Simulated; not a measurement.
# Zn2SnN2: one candidate of a structure search, part 2 of 2

The task: take a trial cell of Zn2SnN2 to zero force and stress.

DFT PBE, scalar-relativistic, plane waves, PAW.

## 4. Relaxation on the finer mesh

The end of the coarse run is made exact in the group found at a tolerance of 0.06 Å and reduced to its primitive cell.

input.yaml reads:

```yaml
crystal:
  lattice:
    - [-1.7847572071, 1.7847572071, 5.5552299025]
    - [1.7847572071, -1.7847572071, 5.5552299025]
    - [1.7847572071, 1.7847572071, -5.5552299025]
  atoms:
    - { symbol: Zn, position: [0.75, 0.25, 0.5] }
    - { symbol: Zn, position: [0.25, 0.75, 0.5] }
    - { symbol: Sn, position: [0.0, 0.0, 0.0] }
    - { symbol: "N", position: [0.3531168306, 0.3531168306, 0.0] }
    - { symbol: "N", position: [0.6468831694, 0.6468831694, 0.0] }
basis:
  ecutwfc: 420
kpoints:
  mp_grid: { grid: [14, 14, 14] }
hamiltonian:
  xc: pbe
scf:
  occupations: { method: gaussian, width: 0.01 }
output:
  forces: true
  stress: true
  eigenvalues: true
relax:
  adjacent_minimum: "off"
  f_tol: 0.01
  max_steps: 80
  cell: { stress_tol: 0.05 }
```

Started as:

```bash
$ dft run input.yaml --threads 1 --pin off --max-ram 2560MiB --backend cpu --events-out ev --progress --plain --runs-dir out
```

Log:

```text
Warning: RAYON_NUM_THREADS=1 ignored (pool sized by the plan → 1); use --threads N
basis.fft_grid_basis auto: the FFT boxes are laid along the combinations [[1, 0, 1], [0, 1, 1], [0, 0, 1]] of the cell's own vectors, 3.570, 3.570 and 6.102 Å long. The dense box has 24×24×45 points. Along the cell's own vectors, as sized, it would have 45×45×45, 3.52 times as many. Of the 16 symmetry operations that the crystal satisfies within crystal.symmetry.tolerance (time reversal apart; of a slab, those that keep its plane) the dense box along the cell's own vectors carries 16, and the one as laid loses 12 of those. basis.fft_grid_basis: typed keeps the cell's own vectors: state it where this run's energies or levels are differenced outside the engine with another run's, or held beside a run that keeps those vectors.
Engine: dft, x86_64-unknown-linux-gnu
Pseudopotentials: kind: paw
Pseudopotential: Zn, paw, valence charge 12, recommended cutoff 420 eV (normal), Zn.paw
Pseudopotential: Sn, paw, valence charge 14, recommended cutoff 420 eV (normal), Sn.paw
Pseudopotential: N, paw, valence charge 5, recommended cutoff 420 eV (normal), N.paw
Functional definition: PBE
  parameter kappa = 0.804
  parameter beta = 0.06672455060314922
  exchange = pbe_x(kappa = kappa, mu = beta*pi^2/3)
  correlation = pbe_c(beta = beta)
Crystal: 5 atoms, lattice volume = 70.782 Å³
Basis set: ecut = 420 eV, 1363 PW (Γ), FFT grids on a1+a3, a2+a3, a3, exchange–correlation on 48×48×90 points (8 copies of the dense FFT grid, shifted against one another)
Bands: 29, of which v1, the nominal top of the filled ones, is band 24 counted from 1 (23 counted from 0)
Symmetry: 16 space group operations
Space group: I4/mmm (ITA 139), of the structure as read, at distance tolerance 4.1e-5 Å
k-points: 244 of 2744
Non-local potential: Zn, projectors of the file, l = 0: 2, l = 1: 2, l = 2: 3, l = 3: 1
Non-local potential: Sn, projectors of the file, l = 0: 2, l = 1: 2, l = 2: 2, l = 3: 2
Non-local potential: N, projectors of the file, l = 0: 2, l = 1: 2, l = 2: 1
PAW form: soft (Blöchl's): semilocal exchange-correlation on the pseudo side does not see the compensation charge
PAW one-centre angular grid: Zn, 590 points (default); XC on 64 Gauss nodes
PAW one-centre angular grid: Sn, 590 points (default); XC on 64 Gauss nodes
PAW one-centre angular grid: N, 110 points (default); XC on 64 Gauss nodes
Initial density: superposition of atomic densities (neutral atoms: chi_scale 0, normalization atom), corrected by the library's trained network
Initial wavefunctions: pseudopotential atomic-orbital guess
Functional: x = pbe(κ = 0.804, μ = 0.2195149727645171), c = pbe(β = 0.06672455060314922)
SCF iter   1: F=—  HF=-13427.175395 eV  |F-HF|=—  |Δ(HF+E_count)|=         —  Δρ=3.46e-3  dr2=2.35e-2  ethr=1.77e-3  ⟨swp⟩=6.1  Hψ=32459  notcnv=0
preconditioner: auto → Resta (q_TF=auto, 2.557 Å⁻¹)  ε∞=6.6  [insulator: Δε(μ)=0.094 eV  Ē_g=12.928 eV  σ=0.010 eV  W_gap=1.00  n_scr=24 (ndim 8)  ℏωp=30.6 eV  f_vac=0.000  D(μ)=0.00/eV (n_scr^D=0)  ε∞_Penn≈6.6]
SCF iter   2: F=—  HF=-13427.171557 eV  |F-HF|=—  |Δ(HF+E_count)|=   3.84e-3  Δρ=1.75e-3  dr2=7.89e-3  ethr=4.90e-5  ⟨swp⟩=2.0  Hψ=9966  notcnv=0  defer=218
SCF iter   3: F=—  HF=-13427.170144 eV  |F-HF|=—  |Δ(HF+E_count)|=   1.41e-3  Δρ=1.04e-3  dr2=5.44e-4  ethr=1.64e-5  ⟨swp⟩=2.1  Hψ=11770  notcnv=0  defer=243
SCF iter   4: F=—  HF=-13427.169799 eV  |F-HF|=—  |Δ(HF+E_count)|=   3.46e-4  Δρ=2.07e-4  dr2=1.96e-5  ethr=1.13e-6  ⟨swp⟩=2.0  Hψ=11897  notcnv=0  defer=243
SCF iter   5: F=—  HF=-13427.169749 eV  |F-HF|=—  |Δ(HF+E_count)|=   4.97e-5  Δρ=6.95e-5  dr2=4.77e-6  ethr=4.09e-8  ⟨swp⟩=2.0  Hψ=12417  notcnv=0  defer=243
SCF iter   6: F=—  HF=-13427.169749 eV  |F-HF|=—  |Δ(HF+E_count)|=   1.49e-7  Δρ=3.13e-5  dr2=6.95e-7  ethr=9.93e-9  ⟨swp⟩=2.7  Hψ=11319  notcnv=0  defer=243
SCF iter   7: F=-13427.169749 eV  HF=-13427.169749 eV  |F-HF|=3.98e-9  |Δ(HF+E_count)|=   2.99e-9  Δρ=5.71e-6  dr2=1.51e-8  ethr=2.08e-10  ⟨swp⟩=6.9  Hψ=34149  notcnv=0
SCF 1 converged in 7 iterations: F = -13427.169749 eV  dr2 = 1.51e-8
relax step   1: F+E_penalty+E_count = -13427.16974904 eV  Δ(F+E_penalty+E_count) = +0.000e0 eV  max|allowed force component| = 1.553e-2 eV/Å  Δτ_max = 0.0000 Å  P = +0.030 GPa  Ω = 70.782 Å³  (7 SCF iters, dr2 threshold 1.00e-7 eV, accepted)
Crystal: 5 atoms, lattice volume = 70.881 Å³
Initial density: handed on by an earlier stage of this run
Initial wavefunctions: those handed on with the density
iter 1 solved again at ethr=1.29e-8 eV; its pass at ethr=3.10e-3 eV (dr2=6.18e-6 eV) is discarded
SCF iter   1: F=—  HF=-13427.169685 eV  |F-HF|=—  |Δ(HF+E_count)|=         —  Δρ=1.56e-4  dr2=8.01e-6  ethr=1.29e-8  ⟨swp⟩=3.0  Hψ=40031  notcnv=0
preconditioner: auto → Resta (q_TF=auto, 2.557 Å⁻¹)  ε∞=6.6  [insulator: Δε(μ)=0.087 eV  Ē_g=12.902 eV  σ=0.010 eV  W_gap=1.00  n_scr=24 (ndim 8)  ℏωp=30.6 eV  f_vac=0.000  D(μ)=0.00/eV (n_scr^D=0)  ε∞_Penn≈6.6]
SCF iter   2: F=—  HF=-13427.169642 eV  |F-HF|=—  |Δ(HF+E_count)|=   4.29e-5  Δρ=8.55e-5  dr2=3.06e-6  ethr=1.29e-8  ⟨swp⟩=1.0  Hψ=7076  notcnv=0
SCF iter   3: F=—  HF=-13427.169642 eV  |F-HF|=—  |Δ(HF+E_count)|=   2.23e-7  Δρ=2.01e-5  dr2=1.68e-7  ethr=6.38e-9  ⟨swp⟩=2.1  Hψ=11563  notcnv=0
iter 4 did not close the SCF: its close was put off for the readings that it lacked (scf_convergence_deferred on its scf_iter line)
SCF iter   4: F=-13427.169642 eV  HF=-13427.169642 eV  |F-HF|=2.75e-8  |Δ(HF+E_count)|=   5.05e-8  Δρ=1.05e-5  dr2=4.94e-8  ethr=3.49e-10  ⟨swp⟩=2.0  Hψ=11167  notcnv=0
iter 5 did not close the SCF: its close was put off for the readings that it lacked (scf_convergence_deferred on its scf_iter line)
SCF iter   5: F=-13427.169642 eV  HF=-13427.169642 eV  |F-HF|=7.17e-10  |Δ(HF+E_count)|=   3.11e-9  Δρ=2.79e-6  dr2=4.73e-9  ethr=1.03e-10  ⟨swp⟩=2.0  Hψ=9518  notcnv=0
SCF iter   6: F=-13427.169642 eV  HF=-13427.169642 eV  |F-HF|=5.46e-11  |Δ(HF+E_count)|=  6.64e-10  Δρ=4.91e-7  dr2=1.65e-10  ethr=9.86e-12  ⟨swp⟩=2.0  Hψ=21177  notcnv=0
SCF 2 converged in 6 iterations: F = -13427.169642 eV  dr2 = 1.65e-10
relax step   2: F+E_penalty+E_count = -13427.16964156 eV  Δ(F+E_penalty+E_count) = +1.075e-4 eV  max|allowed force component| = 1.980e-2 eV/Å  Δτ_max = 0.0009 Å  P = -0.051 GPa  Ω = 70.881 Å³  energy of the carried Pulay correction = -2.349e-4 eV  (6 SCF iters, dr2 threshold 1.53e-7 eV, accepted)
Crystal: 5 atoms, lattice volume = 70.775 Å³
iter 1 solved again at ethr=2.14e-8 eV; its pass at ethr=3.10e-3 eV (dr2=1.02e-5 eV) is discarded
SCF iter   1: F=—  HF=-13427.170024 eV  |F-HF|=—  |Δ(HF+E_count)|=         —  Δρ=1.83e-4  dr2=9.38e-6  ethr=2.14e-8  ⟨swp⟩=2.1  Hψ=34502  notcnv=0
preconditioner: auto → Resta (q_TF=auto, 2.557 Å⁻¹)  ε∞=6.6  [insulator: Δε(μ)=0.080 eV  Ē_g=12.909 eV  σ=0.010 eV  W_gap=1.00  n_scr=24 (ndim 8)  ℏωp=30.6 eV  f_vac=0.000  D(μ)=0.00/eV (n_scr^D=0)  ε∞_Penn≈6.6]
SCF iter   2: F=—  HF=-13427.169980 eV  |F-HF|=—  |Δ(HF+E_count)|=   4.35e-5  Δρ=8.67e-5  dr2=1.81e-6  ethr=1.95e-8  ⟨swp⟩=2.0  Hψ=8091  notcnv=0
SCF iter   3: F=—  HF=-13427.169980 eV  |F-HF|=—  |Δ(HF+E_count)|=   3.55e-7  Δρ=1.73e-5  dr2=1.73e-7  ethr=3.78e-9  ⟨swp⟩=2.0  Hψ=8319  notcnv=0
SCF iter   4: F=—  HF=-13427.169980 eV  |F-HF|=—  |Δ(HF+E_count)|=   5.01e-8  Δρ=8.92e-6  dr2=3.64e-8  ethr=3.60e-10  ⟨swp⟩=2.0  Hψ=11224  notcnv=0
iter 5 did not close the SCF: its close was put off for the readings that it lacked (scf_convergence_deferred on its scf_iter line)
SCF iter   5: F=-13427.169980 eV  HF=-13427.169980 eV  |F-HF|=1.14e-9  |Δ(HF+E_count)|=   1.98e-8  Δρ=2.37e-6  dr2=4.05e-9  ethr=7.59e-11  ⟨swp⟩=2.0  Hψ=11155  notcnv=0
SCF iter   6: F=-13427.169980 eV  HF=-13427.169980 eV  |F-HF|=5.82e-11  |Δ(HF+E_count)|=  4.11e-10  Δρ=4.84e-7  dr2=1.84e-10  ethr=8.44e-12  ⟨swp⟩=2.3  Hψ=24680  notcnv=0
SCF 3 converged in 6 iterations: F = -13427.169980 eV  dr2 = 1.84e-10
relax step   3: F+E_penalty+E_count = -13427.16998046 eV  Δ(F+E_penalty+E_count) = -3.389e-4 eV  max|allowed force component| = 6.871e-3 eV/Å  Δτ_max = 0.0030 Å  P = +0.031 GPa  Ω = 70.775 Å³  energy of the carried Pulay correction = +1.460e-5 eV  (6 SCF iters, dr2 threshold 2.45e-8 eV, accepted)
Initial wavefunctions: pseudopotential atomic-orbital guess (no wavefunctions were taken with the density)
iter 1 solved again at ethr=8.65e-8 eV; its pass at ethr=3.10e-3 eV (dr2=4.15e-5 eV) is discarded
SCF iter   1: F=—  HF=-13427.170029 eV  |F-HF|=—  |Δ(HF+E_count)|=         —  Δρ=1.20e-5  dr2=1.09e-8  ethr=8.65e-8  ⟨swp⟩=3.0  Hψ=49537  notcnv=0
eigensolver tolerance schedule: the retry pair's looser diagonalisation over-reported the residual by 3806.51 of it (diagonalisation noise at 0.12 of the residual, at the tolerance the schedule requests for it); recorded, not acted on — ethr = c·dr2/N_el stays at c = 1.0e-1
SCF iter   2: F=—  HF=-13427.169987 eV  |F-HF|=—  |Δ(HF+E_count)|=   4.25e-5  Δρ=6.18e-6  dr2=2.84e-9  ethr=2.27e-11  ⟨swp⟩=3.1  Hψ=16877  notcnv=0
SCF iter   3: F=—  HF=-13427.169987 eV  |F-HF|=—  |Δ(HF+E_count)|=   1.90e-8  Δρ=1.95e-6  dr2=7.55e-10  ethr=5.92e-12  ⟨swp⟩=2.0  Hψ=11712  notcnv=0
iter 4 did not close the SCF: its close was put off for the readings that it lacked (scf_convergence_deferred on its scf_iter line)
SCF iter   4: F=-13427.169987 eV  HF=-13427.169987 eV  |F-HF|=5.09e-11  |Δ(HF+E_count)|=  7.73e-10  Δρ=3.73e-7  dr2=2.75e-11  ethr=1.57e-12  ⟨swp⟩=2.0  Hψ=11326  notcnv=0
iter 5 did not close the SCF: its close was put off for the readings that it lacked (scf_convergence_deferred on its scf_iter line)
SCF iter   5: F=-13427.169987 eV  HF=-13427.169987 eV  |F-HF|=1.82e-12  |Δ(HF+E_count)|=  6.00e-11  Δρ=1.24e-7  dr2=5.51e-12  ethr=1.00e-12  ⟨swp⟩=1.0  Hψ=7076  notcnv=0
iter 6 did not close the SCF: its close was put off for the readings that it lacked (scf_convergence_deferred on its scf_iter line)
SCF iter   6: F=-13427.169987 eV  HF=-13427.169987 eV  |F-HF|=0.00e0  |Δ(HF+E_count)|=  1.82e-12  Δρ=2.29e-8  dr2=3.25e-13  ethr=1.00e-12  ⟨swp⟩=1.0  Hψ=7076  notcnv=0
iter 7 did not close the SCF: its close was put off for the readings that it lacked (scf_convergence_deferred on its scf_iter line)
SCF iter   7: F=-13427.169987 eV  HF=-13427.169987 eV  |F-HF|=3.64e-12  |Δ(HF+E_count)|=  3.64e-12  Δρ=8.48e-9  dr2=3.12e-14  ethr=1.00e-12  ⟨swp⟩=1.0  Hψ=7076  notcnv=0
SCF iter   8: F=-13427.169987 eV  HF=-13427.169987 eV  |F-HF|=1.82e-12  |Δ(HF+E_count)|=  5.46e-12  Δρ=3.17e-9  dr2=3.25e-15  ethr=1.00e-12  ⟨swp⟩=1.0  Hψ=15139  notcnv=0
SCF 4 converged in 8 iterations: F = -13427.169987 eV  dr2 = 3.25e-15
relax step   4: F+E_penalty+E_count = -13427.16998674 eV  Δ(F+E_penalty+E_count) = -6.276e-6 eV  max|allowed force component| = 6.960e-3 eV/Å  Δτ_max = 0.0000 Å  P = +0.030 GPa  Ω = 70.775 Å³  stress off target by 3.15e-2 GPa  SCF on the basis re-selected at this cell (its energy is not comparable with the rows above)  (8 SCF iters)
basis re-selected at this cell: Δ(F+E_penalty+E_count) = -6.276e-6 eV, ΔP = -0.000 GPa vs the last step (what re-selecting the basis moved, of the pressure what is left beyond the Pulay correction that the steps carried, after the strain that the cell walked since its last selection, with what the two solves' SCF thresholds leave and, on support functions, any second-order correction that the steps lacked; it is no measure of the basis error at this ecutwfc). This SCF's stress stands 3.15e-2 GPa from its target on what of the cell is left free (relax.cell.stress_tol is 5.00e-2 GPa) and its largest allowed force component is 6.96e-3 eV/Å (relax.f_tol is 1.00e-2 eV/Å): within both
SCF converged after 8 iterations
Free energy (F): -13427.169987 eV
Harris-Foulkes:  -13427.169987 eV  (|F-HF|=1.82e-12)
Internal energy: -13427.169987 eV  (E = F + TS)
E sigma→0 (E₀):  -13427.169987 eV
Fermi energy:    10.181922 eV
--- Per-component energies (eV) ---
  E_band       = 38.244944
  E_kinetic    = 698.682508
  E_local      = -4683.497609  (includes V_loc(G=0)·N_el)
  E_nonlocal   = 1288.239075
  E_hartree    = 2131.778280
  E_xc         = -776.817258
  E_vxc        = -351.859023  (∫ρ·V_xc dr)
  E_paw        = -8039.962562  (= ΣΔE_a)
  E_vpaw       = -1176.875894  (= ΣTr[D̂ρ^β])
  E_aug_tail   = -0.000670  (compensation charges beyond the density's cutoff)
  E_ewald      = -4045.591751
  E_smearing   = -0.000000  (= −TS)
  E_closure    = -0.000000  (closes the sum)
  Σ components = -13427.169987   (vs F -13427.169987, Δ=0.00e0)
--- Forces (eV/Å), atoms counted from 1 ---
  atom   1  Zn     0.00000000    -0.00000000     0.00000000
  atom   2  Zn    -0.00000000    -0.00000000     0.00000000
  atom   3  Sn     0.00000000    -0.00000000     0.00000000
  atom   4  N      0.00000000    -0.00000000     0.00695956
  atom   5  N      0.00000000     0.00000000    -0.00695956
  max |Σ_I F_I| component: 7.81e-18 eV/Å
--- Stress (GPa, compression-positive) ---
        0.031481       0.000000      -0.000000
        0.000000       0.031481      -0.000000
       -0.000000      -0.000000       0.027725
  P = ⅓ Tr σ = 0.0302 GPa (0.302 kbar)
--- Band table (eV; the first three rows and the last of 244) ---
  k-point 0: bands = ["-11.7924", "-11.7773", "-11.7196", "-11.7196", "-11.6763", "-4.7689", "-3.2650", "1.9170", "2.8094", "2.8577", "2.9844", "2.9844", "3.8647", "3.8647", "3.9410", "4.0494", "4.2604", "4.6398", "6.6937", "7.5604", "7.5604", "9.1069", "9.4582", "9.4582", "11.2625", "14.0437", "14.9944", "14.9944", "15.4240"]
  k-point 1: bands = ["-11.7866", "-11.7751", "-11.7212", "-11.7208", "-11.6785", "-4.7005", "-3.2538", "1.9809", "2.8026", "2.8956", "2.9497", "3.0198", "3.8647", "3.8775", "4.0176", "4.0357", "4.2307", "4.5482", "6.5557", "7.1335", "7.4317", "9.2672", "9.5464", "9.6743", "11.3224", "13.5182", "14.3784", "15.1759", "15.6232"]
  k-point 2: bands = ["-11.7704", "-11.7690", "-11.7253", "-11.7242", "-11.6850", "-4.5041", "-3.2253", "2.1261", "2.7040", "2.9940", "3.0261", "3.1222", "3.8523", "3.9277", "3.9861", "4.1500", "4.1985", "4.3091", "6.2830", "6.4711", "7.1363", "8.7606", "10.0077", "10.0274", "11.6878", "12.7214", "13.7053", "15.1828", "16.0533"]
  k-point 243: bands = ["-11.7925", "-11.7765", "-11.7197", "-11.7197", "-11.6763", "-4.5229", "-3.6061", "1.5672", "2.8092", "2.9210", "3.0131", "3.0131", "3.8603", "3.8603", "4.0466", "4.2604", "4.5124", "4.6398", "6.9931", "7.2636", "7.2636", "9.6638", "9.9011", "9.9011", "10.2208", "14.2256", "14.7563", "14.9371", "14.9371"]
--- Relaxed structure (3 steps of the walk, 3 accepted, 1 SCFs on fresh bases) ---
  F+E_penalty+E_count = -13427.16998674 eV   max|allowed force component| = 6.960e-3 eV/Å   (the final SCF, on the basis selected at the relaxed cell)
  cell:  # Å, volume = 70.7754 Å³
    - [-1.782555649745927, 1.782555649745927, 5.568474338714084]
    - [1.782555649745927, -1.782555649745927, 5.568474338714084]
    - [1.782555649745927, 1.782555649745927, -5.568474338714084]
  atoms:
    - { symbol: Zn, position: [0.75, 0.25000000000000006, 0.5] }
    - { symbol: Zn, position: [0.25000000000000006, 0.75, 0.5] }
    - { symbol: Sn, position: [-5.8550349392251306e-21, -5.85503493922522e-21, -2.815774284952287e-34] }
    - { symbol: N, position: [0.3533092896370869, 0.3533092896370869, -1.1855070682938267e-34] }
    - { symbol: N, position: [0.6466907103629131, 0.6466907103629131, -2.168052013969636e-34] }
```

Wall time 1.9 min (1 thread of Intel Xeon Platinum 8259CL at 2.50GHz (Skylake/Cascade Lake), shared host); peak memory 0.72 GiB.

Step by step:

```csv
step,energy from step 1 (eV/cell),largest force component (eV/Å),pressure (GPa),volume (Å³)
1,0.0000,0.0155,0.03,70.78
2,0.0001,0.0198,-0.05,70.88
3,-0.0002,0.0069,0.03,70.78
4,-0.0002,0.0070,0.03,70.78
```

Step 1 is the start. Step 4 repeats the geometry before it on a plane-wave basis chosen anew for that cell, so its energy need not be comparable with the rows above.

Lengths and angles in the start's conventional setting:

|  | before | after | change |
| --- | --- | --- | --- |
| a (Å) | 3.570 | 3.565 | -0.1 % |
| b (Å) | 3.570 | 3.565 | -0.1 % |
| c (Å) | 11.110 | 11.137 | +0.2 % |
| volume (Å³/atom) | 14.16 | 14.16 | 0.0 % |
| shortest distance (Å) | 2.121 | 2.122 | 0.0 % |
| space group (0.01 Å) | I4/mmm | I4/mmm | same |

Forces and stress were held to the start's 16 operations: a distortion of lower symmetry was not tested.

## 5. Changed: ecutwfc 600 eV

input.yaml reads:

```yaml
crystal:
  lattice:
    - [-1.7825556497, 1.7825556497, 5.5684743387]
    - [1.7825556497, -1.7825556497, 5.5684743387]
    - [1.7825556497, 1.7825556497, -5.5684743387]
  atoms:
    - { symbol: Zn, position: [0.75, 0.25, 0.5] }
    - { symbol: Zn, position: [0.25, 0.75, 0.5] }
    - { symbol: Sn, position: [0.0, 0.0, 0.0] }
    - { symbol: "N", position: [0.3533092896, 0.3533092896, 0.0] }
    - { symbol: "N", position: [0.6466907104, 0.6466907104, 0.0] }
basis:
  ecutwfc: "600 eV"
kpoints:
  mp_grid: { grid: [14, 14, 14] }
hamiltonian:
  xc: pbe
scf:
  occupations: { method: gaussian, width: 0.01 }
output:
  forces: true
  eigenvalues: true
  stress: true
```

Started as:

```bash
$ dft run input.yaml --threads 1 --pin off --max-ram 2560MiB --backend cpu --events-out ev --progress --plain --runs-dir out
```

Log (excerpt; [...] marks lines left out):

```text
Warning: RAYON_NUM_THREADS=1 ignored (pool sized by the plan → 1); use --threads N
[...]
[... 5 set-up lines as earlier in the session ...]
[...]
Crystal: 5 atoms, lattice volume = 70.775 Å³
Basis set: ecut = 600 eV, 2359 PW (Γ), FFT grids on a1+a3, a2+a3, a3, exchange–correlation on 60×60×100 points (8 copies of the dense FFT grid, shifted against one another)
Bands: 29, of which v1, the nominal top of the filled ones, is band 24 counted from 1 (23 counted from 0)
[... 2 set-up lines as earlier in the session ...]
k-points: 244 of 2744
[...]
SCF iter   1: F=—  HF=-13427.193384 eV  |F-HF|=—  |Δ(HF+E_count)|=         —  Δρ=3.69e-3  dr2=2.46e-2  ethr=1.77e-3  ⟨swp⟩=6.2  Hψ=33188  notcnv=0
[...]
SCF iter   7: F=-13427.187751 eV  HF=-13427.187751 eV  |F-HF|=5.49e-10  |Δ(HF+E_count)|=   4.24e-8  Δρ=6.49e-6  dr2=3.76e-8  ethr=2.08e-10  ⟨swp⟩=7.8  Hψ=38303  notcnv=0
[...]
SCF converged after 7 iterations
Free energy (F): -13427.187751 eV
[...]
E sigma→0 (E₀):  -13427.187751 eV
Fermi energy:    10.180212 eV
[...]
--- Forces (eV/Å), atoms counted from 1 ---
  atom   1  Zn     0.00000000    -0.00000000     0.00000000
  atom   2  Zn     0.00000000     0.00000000     0.00000000
  atom   3  Sn     0.00000000     0.00000000    -0.00000000
  atom   4  N      0.00000000     0.00000000     0.00206110
  atom   5  N      0.00000000     0.00000000    -0.00206110
[...]
--- Stress (GPa, compression-positive) ---
       -0.034544       0.000000       0.000000
        0.000000      -0.034544       0.000000
        0.000000      -0.000000      -0.023201
  P = ⅓ Tr σ = -0.0308 GPa (-0.308 kbar)
--- Band table (eV; the first three rows and the last of 244) ---
[... band rows left out ...]
[...]
```

Run time: 49 s. Hardware: 1 thread of Intel Xeon Platinum 8259CL at 2.50GHz (Skylake/Cascade Lake), shared host; peak memory 0.87 GiB.

```csv
run,ending,energy change,pressure (GPa),gap (eV),force (eV/Å),cycles,time
step 4,converged,0,0.0,0.08,0.01,-,1.9 min
variant,converged,-3.6 meV/atom,0.0,0.08,0.00,7,49 s
```

Changing the cutoff moves the energy by -3.6 meV/atom. More plane waves (600 against 420 eV) lower the energy, so the reference carries about that much basis error.

## 6. Summary of results

This closing draws on all 2 parts. Changes of volume or cell count from the first structure of part 1.

| quantity | value |
| --- | --- |
| symmetry at the end (tolerance 0.02 Å) | space group I4/mmm (No. 139) |
| conventional cell | a = 3.565 Å, b = 3.565 Å, c = 11.137 Å, α = 90.00°, β = 90.00°, γ = 90.00° |
| volume | 14.16 Å³/atom |
| energy over the elements (uncorrected; H, N, O, F and Cl as molecules), grey Sn | +0.63 eV/atom |
| gap on the mesh | 0.08 eV |

**Reading.** The space group I4/mmm (No. 139) is kept, and the volume per atom shrinks by 2.7 % from the first guess. The formation energy is positive, so the separate elements lie lower. No finished test with a distortion of lower symmetry is shown, so the end may be a saddle point.
